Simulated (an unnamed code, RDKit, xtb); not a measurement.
# C3H2BrClN2: ranking a sample of isomers

A sample of isomers of C3H2BrClN2 is drawn. Aim: find which of them has the lowest free energy at 298.15 K, then its properties. The sample is small against all isomers, and the most stable one of this formula need not be in it.

Plan: many cheap relaxations first (GFN2-xTB), then density-functional screening, relaxation at r2SCAN-D4/def2-SVP, vibrations (at GFN2-xTB) and a final energy. The numbers are computed, not measured.

**1. Candidates**

Isomers were taken from a list of plausible structures; this is a sample, not all of them. That gives 6 candidates.

Candidates are built by distance geometry, with a force field where one applies, in up to four conformers (letters a to d).

**2. Cheap relaxation of all starts**

All 6 starts are relaxed the same way. One of them, c667a (taken from a list of positional isomers, embedded by distance geometry and MMFF94), in full:

File start.xyz:

```xyz
9
c667a
C      0.351418    -0.093547    -0.877223
C     -0.956106     0.197244    -0.761998
C     -1.417290    -0.840956     0.142962
Br    -3.206556    -0.962965     0.676556
Cl     1.609982     0.647065    -1.763062
N     -0.414312    -1.652767     0.491913
N      0.647610    -1.183440    -0.118073
H     -1.491668     1.022114    -1.237228
H      1.562243    -1.673485    -0.013470
```

The run is started by

```console
xtb start.xyz --gfn 2 --opt
```

What it wrote:

```text
* xtb version 6.7.1
   ID    Z sym.   atoms
    1    6 C      1-3
    2   35 Br     4
    3   17 Cl     5
    4    7 N      6, 7
    5    1 H      8, 9

           -------------------------------------------------
          |                Calculation Setup                |
           -------------------------------------------------

          program call               : xtb start.xyz --gfn 2 --opt
          coordinate file            : start.xyz
          omp threads                :                     2

           -------------------------------------------------
          |                 G F N 2 - x T B                 |
           -------------------------------------------------

      * Hamiltonian:
        H0-scaling (s, p, d)           1.850000    2.230000    2.230000
        zeta-weighting                 0.500000
      * Dispersion:
        s8                             2.700000
        a1                             0.520000
        a2                             5.000000
        s9                             5.000000
      * Repulsion:
        kExp                           1.500000    1.000000
        rExp                           1.000000
      * Coulomb:
        alpha                          2.000000
        third order                    shell-resolved
        anisotropic                    true
        a3                             3.000000
        a5                             4.000000
        cn-shift                       1.200000
        cn-exp                         4.000000
        max-rad                        5.000000

          ...................................................
          :                      SETUP                      :
          :.................................................:
          :  # basis functions                  42          :
          :  # atomic orbitals                  40          :
          :  # shells                           18          :
          :  # electrons                        38          :
          :  max. iterations                   250          :
          :  Hamiltonian                  GFN2-xTB          :
          :  restarted?                      false          :
          :  GBSA solvation                  false          :
          :  PC potential                    false          :
          :  electronic temp.          300.0000000     K    :
          :  accuracy                    1.0000000          :
          :  -> integral cutoff          0.2500000E+02      :
          :  -> integral neglect         0.1000000E-07      :
          :  -> SCF convergence          0.1000000E-05 Eh   :
          :  -> wf. convergence          0.1000000E-03 e    :
          :  Broyden damping             0.4000000          :
          :  net charge                          0          :
          :  unpaired electrons                  0          :
          ...................................................

[... 7 lines left out ...]
   *** convergence criteria satisfied after 15 iterations ***
[... 28 lines left out ...]
         :: total energy             -21.899801685526 Eh    ::
[... 32 lines left out ...]
          :   energy convergence         0.5000000E-05 Eh   :
          :   grad. convergence          0.1000000E-02 Eh/α :
[... 26 lines left out ...]
 * total energy  :   -21.8998017 Eh     change       -0.1092957E-09 Eh
[... 16 lines left out ...]
 * total energy  :   -21.9048276 Eh     change       -0.5025922E-02 Eh
[... 16 lines left out ...]
 * total energy  :   -21.9055185 Eh     change       -0.6908970E-03 Eh
[... 16 lines left out ...]
 * total energy  :   -21.9055536 Eh     change       -0.3508006E-04 Eh
[... 16 lines left out ...]
 * total energy  :   -21.9055656 Eh     change       -0.1196664E-04 Eh
[... 17 lines left out ...]
 * total energy  :   -21.9055674 Eh     change       -0.1833982E-05 Eh
[... 4 lines left out ...]
   *** GEOMETRY OPTIMIZATION CONVERGED AFTER 6 ITERATIONS ***
[... 2 lines left out ...]
 total energy gain   :        -0.0057657 Eh       -3.6180 kcal/mol
[... 15 lines left out ...]
 final structure:
[... 36 lines left out ...]
          |                Final Singlepoint                |
[... 18 lines left out ...]
          :  -> SCF convergence          0.1000000E-05 Eh   :
          :  -> wf. convergence          0.1000000E-03 e    :
[... 10 lines left out ...]
   *** convergence criteria satisfied after 3 iterations ***
[... 28 lines left out ...]
         :: total energy             -21.905567386316 Eh    ::
[... 60 lines left out ...]
Topologies differ in total number of bonds
Writing topology from bond orders to xtbtopo.mol

molecular dipole:
                 x           y           z       tot (Debye)
 q only:        0.681      -0.072      -0.121
   full:        1.608       0.285      -0.627       4.447
molecular quadrupole (traceless):
                xx          xy          yy          xz          yz          zz
 q only:       -1.872      -5.887       1.886       3.747       1.732      -0.015
  q+dip:       -7.619      -8.721       4.283       5.799       1.852       3.336
   full:       -6.971      -7.755       3.525       4.991       2.420       3.446

           -------------------------------------------------
          |                Geometry Summary                 |
           -------------------------------------------------

      molecular mass/u    :      181.4179610
   center of mass at/Å    :       -1.1933751      -0.5828691      -0.1138606
  moments of inertia/u·Å² :        0.7574979E+02   0.8875807E+03   0.9633304E+03
rotational constants/cm⁻¹ :        0.2225436E+00   0.1899279E-01   0.1749933E-01

 * 9 selected distances

     #   Z          #   Z                                           value/Å
     1   6          2   6                                         1.3770910
     2   6          3   6                                         1.4059073
     3   6          4  35                                         1.8634883 (max)
     1   6          5  17                                         1.7003704
     3   6          6   7                                         1.3173387
     1   6          7   7                                         1.3526380
     6   7          7   7                                         1.3303265
     2   6          8   1                                         1.0685970
     7   7          9   1                                         1.0083739 (min)

 * 7 distinct bonds (by element types)

   Z      Z             #   av. dist./Å        max./Å        min./Å
   1 H    6 C           1     1.0685970     1.0685970     1.0685970
   6 C    6 C           2     1.3914992     1.4059073     1.3770910
   1 H    7 N           1     1.0083739     1.0083739     1.0083739
   6 C    7 N           2     1.3349884     1.3526380     1.3173387
   7 N    7 N           1     1.3303265     1.3303265     1.3303265
   6 C   17 Cl          1     1.7003704     1.7003704     1.7003704
   6 C   35 Br          1     1.8634883     1.8634883     1.8634883

optimized geometry written to: xtbopt.xyz

           -------------------------------------------------
          | TOTAL ENERGY              -21.905567386316 Eh   |
          | GRADIENT NORM               0.000371561839 Eh/α |
          | HOMO-LUMO GAP               4.232767277550 eV   |
           -------------------------------------------------

------------------------------------------------------------------------
------------------------------------------------------------------------
 total:
```

**3. The minima found**

6 of the 6 relaxations converged. 6 distinct structures remain:

| label | start | SMILES after | spin | energy (kcal/mol) |
| --- | --- | --- | --- | --- |
| c667a | drawn | Clc1cc(Br)n[nH]1 | singlet | 0.0 |
| c682a | drawn | Clc1cc(Br)[nH]n1 | singlet | 0.4 |
| c911a | drawn | Clc1n[nH]cc1Br | singlet | 1.2 |
| c913a | drawn | Clc1c[nH]nc1Br | singlet | 1.3 |
| c705a | drawn | Clc1[nH]ncc1Br | singlet | 1.5 |
| c641a | drawn | Clc1cn[nH]c1Br | singlet | 1.7 |

**4. Screening with a density functional**

A choice of the minima (the low ones first, few conformers of a pattern, up to a cap) and the lowest that fell apart get a single point at r2SCAN-D4/def2-SVP on the tight-binding geometry, and one at HF/STO-3G for comparison. Some singlets are also tried as triplets at the same geometry (label ending in t). The first, c667a:

File input.yaml:

```yaml
crystal:
  periodic: [false, false, false]
  atoms:
    - symbol: C
      position_ang: [0.394442, -0.098020, -0.885406]
    - symbol: C
      position_ang: [-0.944898, 0.198418, -0.764274]
    - symbol: C
      position_ang: [-1.419232, -0.799317, 0.105271]
    - symbol: Br
      position_ang: [-3.168423, -1.009007, 0.712681]
    - symbol: Cl
      position_ang: [1.632321, 0.659981, -1.771040]
    - symbol: N
      position_ang: [-0.463624, -1.624749, 0.480582]
    - symbol: "N"
      position_ang: [0.637695, -1.191123, -0.126734]
    - symbol: H
      position_ang: [-1.498490, 0.992066, -1.217658]
    - symbol: H
      position_ang: [1.515529, -1.668985, 0.006953]
basis:
  gaussian:
    orbitals: def2-SVP
hamiltonian:
  xc: r2scan
  dispersion: d4
scf:
  lower_state_search: off
output: {orbitals: {seedname: orbitals}}
```

The run is started by

```console
dft run input.yaml --threads 2 --pin off --max-ram 5220MiB --events-out events.jsonl --progress --plain --runs-dir runs
```

What it wrote:

```text
Warning: RAYON_NUM_THREADS=2 ignored (pool sized by the plan → 2); use --threads N
Functional definition: r2SCAN
  name "r2SCAN"
  parameter k0 = 0.174
  parameter k1 = 0.065
  parameter a1 = 4.9479
  exchange = r2scan_x(k0 = k0, k1 = k1, a1 = a1)
  correlation = r2scan_c
these checks for a lower state are left out or cut short: stability, starts, cluster_reference, orbital_swaps, neighbouring_geometries, increment
1474 factors; their error is unknown
mean field evaluation 1: about -88662.2621 eV, gradient 5.7e1 eV
mean field evaluation 2: about -88645.5319 eV, gradient 9.8e1 eV
mean field evaluation 4: about -88669.9387 eV, gradient 1.3e1 eV
mean field evaluation 8: about -88670.3469 eV, gradient 1.0e-1 eV
mean field evaluation 16: about -88670.2220 eV, gradient 4.1e-4 eV
mean field -88670.22198769 eV, -3258.5705552125 hartree, gradient 3.5e-6 eV, S^2 0.000000; 0 other end points of the search recorded, 0 dependent functions left out
reference -88670.22199501 eV, -3258.5705554815 hartree; 43, 43 occupied and 87, 87 virtual orbitals, 1474 factors
Total energy: -88670.29758957 eV, -3258.5733335303 hartree
Checks for a lower state left out: stability, starts, cluster_reference, orbital_swaps, neighbouring_geometries, increment
```

Wall time 3.3 s (2 threads of Arm Neoverse V2, shared host); peak memory 0.17 GiB.

Relative energies in kcal/mol, each column from its lowest structure that stays in one piece:

| label | SMILES | spin | GFN2-xTB | HF/STO-3G | r2SCAN-D4/def2-SVP |
| --- | --- | --- | --- | --- | --- |
| c682a | Clc1cc(Br)[nH]n1 | singlet | 0.4 | 0.0 | 0.0 |
| c667a | Clc1cc(Br)n[nH]1 | singlet | 0.0 | 0.2 | 0.3 |
| c911a | Clc1n[nH]cc1Br | singlet | 1.2 | 1.0 | 0.6 |
| c913a | Clc1c[nH]nc1Br | singlet | 1.3 | 0.0 | 1.4 |
| c705a | Clc1[nH]ncc1Br | singlet | 1.5 | 2.0 | 1.6 |
| c641a | Clc1cn[nH]c1Br | singlet | 1.7 | 0.7 | 2.0 |
| c682at | Clc1cc(Br)[nH]n1 | triplet | – | – | 102.4 |
| c667at | Clc1cc(Br)n[nH]1 | triplet | – | – | 102.9 |
| c911at | Clc1n[nH]cc1Br | triplet | – | – | 106.1 |

**5. Third filter: density-functional geometries**

6 candidates are relaxed at r2SCAN-D4/def2-SVP (chosen among the lowest in one piece). The first, c682a:

File input.yaml:

```yaml
crystal:
  periodic: [false, false, false]
  atoms:
    - {symbol: C, position_ang: [-0.149291, 0.509251, -1.054984]}
    - {symbol: C, position_ang: [-1.222770, -0.368733, -0.810063]}
    - {symbol: C, position_ang: [-0.688772, -1.284657, 0.066399]}
    - {symbol: Br, position_ang: [-1.448404, -2.781125, 0.883393]}
    - {symbol: Cl, position_ang: [-0.164958, 1.868705, -2.064555]}
    - {symbol: "N", position_ang: [0.596271, -0.936709, 0.291799]}
    - {symbol: "N", position_ang: [0.933664, 0.156432, -0.386973]}
    - {symbol: H, position_ang: [-2.213124, -0.332062, -1.209684]}
    - {symbol: H, position_ang: [1.269348, -1.396864, 0.885162]}
basis:
  gaussian:
    orbitals: def2-SVP
hamiltonian:
  xc: {name: r2SCAN}
  dispersion: d4
scf:
  lower_state_search: "off"
relax:
  f_tol: 0.006
```

The run is started by

```console
dft run input.yaml --threads 2 --pin off --max-ram 5220MiB --events-out events.jsonl --progress --plain --runs-dir runs
```

What it wrote:

```text
Warning: RAYON_NUM_THREADS=2 ignored (pool sized by the plan → 2); use --threads N
The last accepted step is kept in runs//last_step.txt (removed where the run ends without a failure and the disk answers)
Functional definition: r2SCAN
  name "r2SCAN"
  parameter k0 = 0.174
  parameter k1 = 0.065
  parameter a1 = 4.9479
  exchange = r2scan_x(k0 = k0, k1 = k1, a1 = a1)
  correlation = r2scan_c
these checks for a lower state are left out or cut short: stability, starts, cluster_reference, orbital_swaps, neighbouring_geometries, increment
1474 factors; their error is unknown
mean field evaluation 1: about -88662.3109 eV, gradient 5.7e1 eV
mean field evaluation 2: about -88643.5834 eV, gradient 1.0e2 eV
mean field evaluation 4: about -88669.8841 eV, gradient 1.4e1 eV
mean field evaluation 8: about -88670.3580 eV, gradient 1.3e-1 eV
mean field evaluation 16: about -88670.2355 eV, gradient 2.3e-3 eV
mean field -88670.23553665 eV, -3258.5710531277 hartree, gradient 4.8e-6 eV, S^2 0.000000; 0 other end points of the search recorded, 0 dependent functions left out
the calculation of the forces begins
reference -88670.23554392 eV, -3258.5710533946 hartree; 43, 43 occupied and 87, 87 virtual orbitals, 1474 factors
relax step   1: F+E_penalty+E_count = -88670.31117453 eV  Δ(F+E_penalty+E_count) = +0.000e0 eV  max|allowed force component| = 1.018e0 eV/Å  Δτ_max = 0.0000 Å  (20 SCF iters, accepted)
these checks for a lower state are left out or cut short: stability, starts, cluster_reference, orbital_swaps, neighbouring_geometries, increment
1474 factors; their error is unknown
mean field -88670.26470228 eV, -3258.5721249449 hartree, gradient 2.5e-6 eV, S^2 0.000000; 0 other end points of the search recorded, 0 dependent functions left out
the calculation of the forces begins
reference -88670.26470956 eV, -3258.5721252123 hartree; 43, 43 occupied and 87, 87 virtual orbitals, 1474 factors
relax step   2: F+E_penalty+E_count = -88670.34026333 eV  Δ(F+E_penalty+E_count) = -2.909e-2 eV  max|allowed force component| = 3.692e-1 eV/Å  Δτ_max = 0.0197 Å  (22 SCF iters, accepted)
these checks for a lower state are left out or cut short: stability, starts, cluster_reference, orbital_swaps, neighbouring_geometries, increment
1474 factors; their error is unknown
mean field evaluation 32: about -88670.3907 eV, gradient 1.1e0 eV
mean field -88670.27076755 eV, -3258.5723478392 hartree, gradient 2.6e-6 eV, S^2 0.000000; 0 other end points of the search recorded, 0 dependent functions left out
the calculation of the forces begins
reference -88670.27077483 eV, -3258.5723481069 hartree; 43, 43 occupied and 87, 87 virtual orbitals, 1474 factors
relax step   3: F+E_penalty+E_count = -88670.34626067 eV  Δ(F+E_penalty+E_count) = -5.997e-3 eV  max|allowed force component| = 7.959e-2 eV/Å  Δτ_max = 0.0101 Å  (22 SCF iters, accepted)
[... 5 lines left out ...]
relax step   4: F+E_penalty+E_count = -88670.34633872 eV  Δ(F+E_penalty+E_count) = -7.805e-5 eV  max|allowed force component| = 2.798e-2 eV/Å  Δτ_max = 0.0039 Å  (23 SCF iters, accepted)
these checks for a lower state are left out or cut short: stability, starts, cluster_reference, orbital_swaps, neighbouring_geometries, increment
1474 factors; their error is unknown
mean field -88670.27091967 eV, -3258.5723534297 hartree, gradient 2.7e-6 eV, S^2 0.000000; 0 other end points of the search recorded, 0 dependent functions left out
the calculation of the forces begins
reference -88670.27092696 eV, -3258.5723536974 hartree; 43, 43 occupied and 87, 87 virtual orbitals, 1474 factors
relax step   5: F+E_penalty+E_count = -88670.34641796 eV  Δ(F+E_penalty+E_count) = -7.923e-5 eV  max|allowed force component| = 3.931e-3 eV/Å  Δτ_max = 0.0024 Å  (23 SCF iters, accepted)
Total energy: -88670.34642524 eV, -3258.5751282081 hartree
Atom 0 at    -0.143682     0.504208    -1.049037 Å, force    -0.000581    -0.000578     0.000052 eV/Å
Atom 1 at    -1.230957    -0.370710    -0.812307 Å, force    -0.000584    -0.001138     0.000597 eV/Å
Atom 2 at    -0.691626    -1.292548     0.070582 Å, force    -0.003880     0.000676    -0.001901 eV/Å
Atom 3 at    -1.448688    -2.785861     0.887743 Å, force     0.000186    -0.000164     0.000176 eV/Å
Atom 4 at    -0.161082     1.882650    -2.072530 Å, force    -0.000078     0.000294    -0.000320 eV/Å
Atom 5 at     0.598749    -0.934002     0.291164 Å, force     0.003931     0.003931    -0.001458 eV/Å
Atom 6 at     0.956481     0.167858    -0.387296 Å, force     0.000018    -0.001519     0.001434 eV/Å
Atom 7 at    -2.238149    -0.334977    -1.217359 Å, force     0.000867     0.000015     0.000384 eV/Å
Atom 8 at     1.270918    -1.402379     0.889533 Å, force     0.000122    -0.001517     0.001037 eV/Å
Dipole moment:    -0.105271    -0.433229     0.280080 e Å
Checks for a lower state left out: stability, starts, cluster_reference, orbital_swaps, neighbouring_geometries, increment
```

Run time: 18 s. Hardware: 2 threads of Arm Neoverse V2, shared host; peak memory 0.18 GiB.

Energy change by step (eV): 0.0000, -0.0291, -0.0351, -0.0352, -0.0352.

After the run. Bond lengths: C1–C2 1.416 Å, C2–C3 1.386 Å, C3–Br4 1.863 Å, C1–Cl5 1.717 Å, C3–N6 1.357 Å, C1–N7 1.327 Å, N6–N7 1.343 Å, C2–H8 1.086 Å, N6–H9 1.015 Å. Some angles: C1–C2–C3 102.6°, C2–C1–Cl5 126.0°, C2–C1–N7 113.4°, Cl5–C1–N7 120.6°, C2–C3–Br4 130.9°, C2–C3–N6 107.3°, Br4–C3–N6 121.8°, C3–N6–N7 112.8°, C1–N7–N6 103.8°, C1–C2–H8 129.0°.

**6. The relaxed candidates**

| label | spin | r2SCAN-D4/def2-SVP (kcal/mol) | r2SCAN-D4/def2-SVP, relaxed (kcal/mol) | time |
| --- | --- | --- | --- | --- |
| c682a | singlet | 0.0 | 0.0 | 18 s |
| c667a | singlet | 0.3 | 0.4 | 22 s |
| c911a | singlet | 0.6 | 0.6 | 17 s |
| c913a | singlet | 1.4 | 1.5 | 22 s |
| c705a | singlet | 1.6 | 1.7 | 19 s |
| c641a | singlet | 2.0 | 2.1 | 18 s |

c682a: Bond lengths: C1–C2 1.416 Å, C2–C3 1.386 Å, C3–Br4 1.863 Å, C1–Cl5 1.717 Å, C3–N6 1.357 Å, C1–N7 1.327 Å, N6–N7 1.343 Å, C2–H8 1.086 Å, N6–H9 1.015 Å. Some angles: C1–C2–C3 102.6°, C2–C1–Cl5 126.0°, C2–C1–N7 113.4°, Cl5–C1–N7 120.6°, C2–C3–Br4 130.9°, C2–C3–N6 107.3°, Br4–C3–N6 121.8°, C3–N6–N7 112.8°, C1–N7–N6 103.8°, C1–C2–H8 129.0°.

c667a: Bond lengths: C1–C2 1.386 Å, C2–C3 1.415 Å, C3–Br4 1.872 Å, C1–Cl5 1.709 Å, C3–N6 1.326 Å, C1–N7 1.358 Å, N6–N7 1.343 Å, C2–H8 1.086 Å, N7–H9 1.015 Å. Some angles: C1–C2–C3 102.6°, C2–C1–Cl5 131.1°, C2–C1–N7 107.4°, Cl5–C1–N7 121.6°, C2–C3–Br4 126.0°, C2–C3–N6 113.5°, Br4–C3–N6 120.5°, C3–N6–N7 103.8°, C1–N7–N6 112.8°, C1–C2–H8 128.1°.

c911a: Bond lengths: C1–C3 1.419 Å, C2–C3 1.387 Å, C3–Br4 1.862 Å, C1–Cl5 1.710 Å, C1–N6 1.327 Å, C2–N7 1.357 Å, N6–N7 1.340 Å, N7–H8 1.014 Å, C2–H9 1.088 Å. Some angles: C1–C3–C2 104.5°, C1–C3–Br4 127.7°, C2–C3–Br4 127.8°, C3–C1–Cl5 126.4°, C3–C1–N6 111.8°, Cl5–C1–N6 121.7°, C3–C2–N7 105.5°, C1–N6–N7 104.2°, C2–N7–N6 114.0°, C3–C2–H9 131.4°.

c913a: Bond lengths: C1–C2 1.388 Å, C1–C3 1.419 Å, C3–Br4 1.864 Å, C1–Cl5 1.710 Å, C2–N6 1.358 Å, C3–N7 1.327 Å, N6–N7 1.339 Å, C2–H8 1.088 Å, N6–H9 1.014 Å. Some angles: C1–C2–N6 105.4°, C2–C1–C3 104.5°, C2–C1–Cl5 127.7°, C3–C1–Cl5 127.8°, C1–C3–Br4 126.3°, C1–C3–N7 111.8°, Br4–C3–N7 122.0°, C2–N6–N7 114.0°, C3–N7–N6 104.3°, C1–C2–H8 131.3°.

[end of part 1 of 2]
